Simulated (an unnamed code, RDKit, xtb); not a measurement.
# C5H2BrClO2: which of the isomers drawn lies lowest?, part 2 of 2

A sample of isomers of C5H2BrClO2 is drawn. Aim: find which of them has the lowest free energy at 298.15 K, then its properties. The sample is small against all isomers, and the most stable one of this formula need not be in it.

xtb, the unnamed code and PySCF; isolated molecules.

### Step 9. Energies at the top level

Single points at CCSD(T)/def2-SVP + MP2/def2-TZVPP - MP2/def2-SVP on the refined geometries decide the order.

c744b, CCSD(T)/def2-SVP:

File input.yaml:

```yaml
basis:
  gaussian:
    orbitals: def2-SVP
crystal:
  periodic: [false, false, false]
  atoms:
    - {symbol: C, position_ang: [-0.438127, -2.451739, -0.647214]}
    - {symbol: C, position_ang: [0.341410, -1.228603, -0.592528]}
    - {symbol: C, position_ang: [0.068678, 0.118249, -0.797160]}
    - {symbol: C, position_ang: [1.284791, 0.821869, -0.585830]}
    - {symbol: C, position_ang: [2.218648, -0.152359, -0.265275]}
    - {symbol: Br, position_ang: [-2.346694, -2.076770, -1.133474]}
    - {symbol: Cl, position_ang: [3.872815, -0.035433, 0.109977]}
    - {symbol: O, position_ang: [-0.059944, -3.570800, -0.441592]}
    - {symbol: O, position_ang: [1.674899, -1.383826, -0.263949]}
    - {symbol: H, position_ang: [-0.908484, 0.530195, -1.069094]}
    - {symbol: H, position_ang: [1.469151, 1.897983, -0.655097]}
correlation:
  method: ccsd_t
  frozen_orbitals: {C: 1, Cl: 5, O: 1, Br: 9, H: 0}
```

Started as:

```sh
$ dft run input.yaml --threads 4 --pin off --max-ram 7830MiB --events-out events.jsonl --progress --plain --runs-dir runs
```

Log (excerpt; [...] marks lines left out):

```text
Warning: RAYON_NUM_THREADS=4 ignored (pool sized by the plan → 4); use --threads N
Functional definition: HF
  name "HF"
[...]
1556 factors; integrals over basis functions are off by at most 1.5e-3 eV
[...]
mean field -91739.71552770 eV, -3371.3723622304 hartree, gradient 4.0e-6 eV, S^2 0.000000; 0 other end points of the search recorded, 0 dependent functions left out; unrestricted orbitals would lower it
21 core orbitals not correlated: weight in the atoms' cores, before any rotation towards them, 1.000 or more for the frozen orbitals, at most 0.000 for the correlated occupied ones
reference -91739.71552770 eV, -3371.3723622304 hartree; 29, 29 occupied and 108, 108 virtual orbitals, 1556 factors
second order -37.50175207 eV of doubles, -0.00000000 eV of singles
cycle   1  -36.79240459 eV  change    7.1e-1 eV  update   1.7e-1
[...]
cycle  11  -38.09664346 eV  change    5.0e-5 eV  update   1.7e-5
perturbative correction -1.50683216 eV, -0.0553750605 hartree
Total energy: -91779.31900332 eV, -3372.8277631152 hartree
```

Wall time 78 s (4 threads of Arm Neoverse V1, shared host); peak memory 1.6 GiB.

### Step 10. c744b at MP2/def2-TZVPP

Edit input.yaml of step 9 so:

```diff
@@ -1,4 +1 @@
-basis:
-  gaussian:
-    orbitals: def2-SVP
 crystal:
@@ -17,4 +14,7 @@
     - {symbol: H, position_ang: [1.469151, 1.897983, -0.655097]}
+basis:
+  gaussian:
+    orbitals: def2-TZVPP
 correlation:
-  method: ccsd_t
+  method: mp2
   frozen_orbitals: {C: 1, Cl: 5, O: 1, Br: 9, H: 0}
```

Started as:

```sh
$ dft run input.yaml --threads 4 --pin off --max-ram 7830MiB --events-out events.jsonl --progress --plain --runs-dir runs
```

Log:

```text
Warning: RAYON_NUM_THREADS=4 ignored (pool sized by the plan → 4); use --threads N
[... 2 set-up lines as earlier in the session ...]
  exchange = exact_x
  correlation = 0
2144 factors; integrals over basis functions are off by at most 9.1e-4 eV
mean field evaluation 1: about -91756.9973 eV, gradient 4.9e1 eV
mean field evaluation 2: about -91757.5682 eV, gradient 4.9e1 eV
mean field evaluation 4: about -91763.2473 eV, gradient 6.6e0 eV
mean field evaluation 8: about -91763.4194 eV, gradient 8.9e-1 eV
mean field evaluation 16: about -91763.4267 eV, gradient 1.7e-6 eV
mean field -91763.42667358 eV, -3372.2437307696 hartree, gradient 1.9e-6 eV, S^2 0.000000; 0 other end points of the search recorded, 0 dependent functions left out; unrestricted orbitals would lower it
21 core orbitals not correlated: weight in the atoms' cores, before any rotation towards them, 1.000 or more for the frozen orbitals, at most 0.000 for the correlated occupied ones
reference -91763.42667358 eV, -3372.2437307696 hartree; 29, 29 occupied and 285, 285 virtual orbitals, 2144 factors
second order -46.41850463 eV of doubles, -0.00000000 eV of singles
Total energy: -91809.84517821 eV, -3373.9495793512 hartree
```

It took 15 s on 4 threads of Arm Neoverse V1, shared host; peak memory 1.3 GiB.

### Step 11. c608a at CCSD(T)/def2-SVP

File input.yaml:

```yaml
crystal:
  periodic: [false, false, false]
  atoms:
    - {symbol: C, position_ang: [0.079576, -2.614580, -0.277447]}
    - {symbol: C, position_ang: [0.440217, -1.226902, -0.506937]}
    - {symbol: C, position_ang: [0.167269, 0.858239, -1.145041]}
    - {symbol: C, position_ang: [1.458618, 0.797625, -0.664952]}
    - {symbol: C, position_ang: [1.640488, -0.555452, -0.249176]}
    - {symbol: Br, position_ang: [-1.785331, -3.041597, -0.838077]}
    - {symbol: Cl, position_ang: [3.062523, -1.212049, 0.432210]}
    - {symbol: O, position_ang: [0.793935, -3.455808, 0.197420]}
    - {symbol: O, position_ang: [-0.447612, -0.341214, -1.055578]}
    - {symbol: H, position_ang: [-0.431396, 1.670700, -1.570697]}
    - {symbol: H, position_ang: [2.193860, 1.606426, -0.609992]}
basis:
  gaussian: {orbitals: def2-SVP}
correlation: {method: ccsd_t, frozen_orbitals: {C: 1, Cl: 5, O: 1, Br: 9, H: 0}}
```

Started as:

```sh
$ dft run input.yaml --threads 4 --pin off --max-ram 7830MiB --events-out events.jsonl --progress --plain --runs-dir runs
```

Log (excerpt; [...] marks lines left out):

```text
Warning: RAYON_NUM_THREADS=4 ignored (pool sized by the plan → 4); use --threads N
[... 2 set-up lines as earlier in the session ...]
[...]
1558 factors; integrals over basis functions are off by at most 1.4e-3 eV
[...]
mean field -91739.64371344 eV, -3371.3697231050 hartree, gradient 4.0e-6 eV, S^2 0.000000; 0 other end points of the search recorded, 0 dependent functions left out; unrestricted orbitals would lower it
21 core orbitals not correlated: weight in the atoms' cores, before any rotation towards them, 1.000 or more for the frozen orbitals, at most 0.000 for the correlated occupied ones
reference -91739.64371344 eV, -3371.3697231050 hartree; 29, 29 occupied and 108, 108 virtual orbitals, 1558 factors
second order -37.50609906 eV of doubles, -0.00000000 eV of singles
cycle   1  -36.80368373 eV  change    7.0e-1 eV  update   1.7e-1
[...]
cycle  11  -38.11191383 eV  change    5.5e-5 eV  update   1.7e-5
perturbative correction -1.50829831 eV, -0.0554289404 hartree
Total energy: -91779.26392558 eV, -3372.8257390455 hartree
```

Wall time 77 s (4 threads of Arm Neoverse V1, shared host); peak memory 1.6 GiB.

For c744b, c608a, c901b, c167a the log finds that unrestricted Hartree-Fock orbitals lie lower, a sign to watch the closed-shell reference there.

### Step 12. Putting it together

Energies in kcal/mol from c744b; G adds the thermal terms to the CCSD(T)/def2-SVP + MP2/def2-TZVPP - MP2/def2-SVP energy. The columns left of the relaxed level are at the tight-binding geometries.

| label | SMILES | spin | GFN2-xTB | HF/STO-3G | r2SCAN-D4/def2-SVP | PBE-D3(BJ)/def2-SVP | HF/def2-SVP | MP2/def2-SVP | CCSD(T)/def2-SVP + MP2/def2-TZVPP - MP2/def2-SVP | G | share at equilibrium | T1 |
| --- | --- | --- | --- | --- | --- | --- | --- | --- | --- | --- | --- | --- |
| c744b | O=C(Br)c1ccc(Cl)o1 | singlet | 0.0 | 0.0 | 0.0 | 0.0 | 0.0 | 0.0 | 0.0 | 0.0 | 65.9 % | 0.015 |
| c167a | O=c1occ(Cl)cc1Br | singlet | 3.6 | 3.7 | 3.2 | 3.3 | -3.3 | 4.7 | 0.9 | 0.7 | 19.2 % | 0.015 |
| c901b | O=C(Br)c1cc(Cl)co1 | singlet | 0.5 | -0.9 | 2.0 | 1.8 | 0.6 | 1.4 | 1.2 | 1.0 | 12.0 % | 0.015 |
| c608a | O=C(Br)c1occc1Cl | singlet | -1.0 | 0.3 | 2.0 | 1.6 | 1.7 | 1.6 | 1.8 | 1.8 | 2.9 % | 0.015 |

Lowest found: c744b, `O=C(Br)c1ccc(Cl)o1`, a singlet. Bond lengths: C1–C2 1.451 Å, C2–C3 1.389 Å, C3–C4 1.421 Å, C4–C5 1.387 Å, C1–Br6 2.005 Å, C5–Cl7 1.700 Å, C1–O8 1.199 Å, C2–O9 1.382 Å, C5–O9 1.346 Å, C3–H10 1.095 Å, C4–H11 1.094 Å. Some angles: C1–C2–C3 134.9°, C1–C2–O9 115.6°, C3–C2–O9 109.5°, C2–C1–Br6 111.3°, C2–C1–O8 127.6°, Br6–C1–O8 121.1°, C2–C3–C4 106.9°, C3–C4–C5 105.2°, C4–C5–Cl7 131.1°, C4–C5–O9 111.8°.

```xyz
11

C    -0.4381   -2.4517   -0.6472
C     0.3414   -1.2286   -0.5925
C     0.0687    0.1182   -0.7972
C     1.2848    0.8219   -0.5858
C     2.2186   -0.1524   -0.2653
Br   -2.3467   -2.0768   -1.1335
Cl    3.8728   -0.0354    0.1100
O    -0.0599   -3.5708   -0.4416
O     1.6749   -1.3838   -0.2639
H    -0.9085    0.5302   -1.0691
H     1.4692    1.8980   -0.6551
```

### Step 13. What came out

What follows sums up all 2 parts.

| quantity | value |
| --- | --- |
| lowest structure found | O=C(Br)c1ccc(Cl)o1, singlet |
| next finalist | O=c1occ(Cl)cc1Br, singlet, 0.7 kcal/mol higher in G |
| share at equilibrium, among the finalists | 65.9 % |
| funnel | 9 starts, 9 minima at GFN2-xTB, 9 screening runs, 4 relaxed, 4 ranked |

In words: The lowest structure found is `O=C(Br)c1ccc(Cl)o1`. Its margin of 0.7 kcal/mol is inside the likely error of CCSD(T)/def2-SVP + MP2/def2-TZVPP - MP2/def2-SVP with harmonic terms (about 1.5 kcal/mol), so the order of the first two is not settled. r2SCAN-D4/def2-SVP, PBE-D3(BJ)/def2-SVP and MP2/def2-SVP already put its bonding pattern lowest among the structures in one piece; GFN2-xTB favours the singlet O=C(Br)c1occc1Cl; HF/STO-3G favours the singlet O=C(Br)c1cc(Cl)co1 (c901a, not a finalist); HF/def2-SVP favours the singlet O=c1occ(Cl)cc1Br. Lowest found is not proven lowest: the search is finite, and each finalist counts with one conformer. Only 6 drawn patterns were tried, so whole families of isomers are missing, and the result ranks this sample alone.
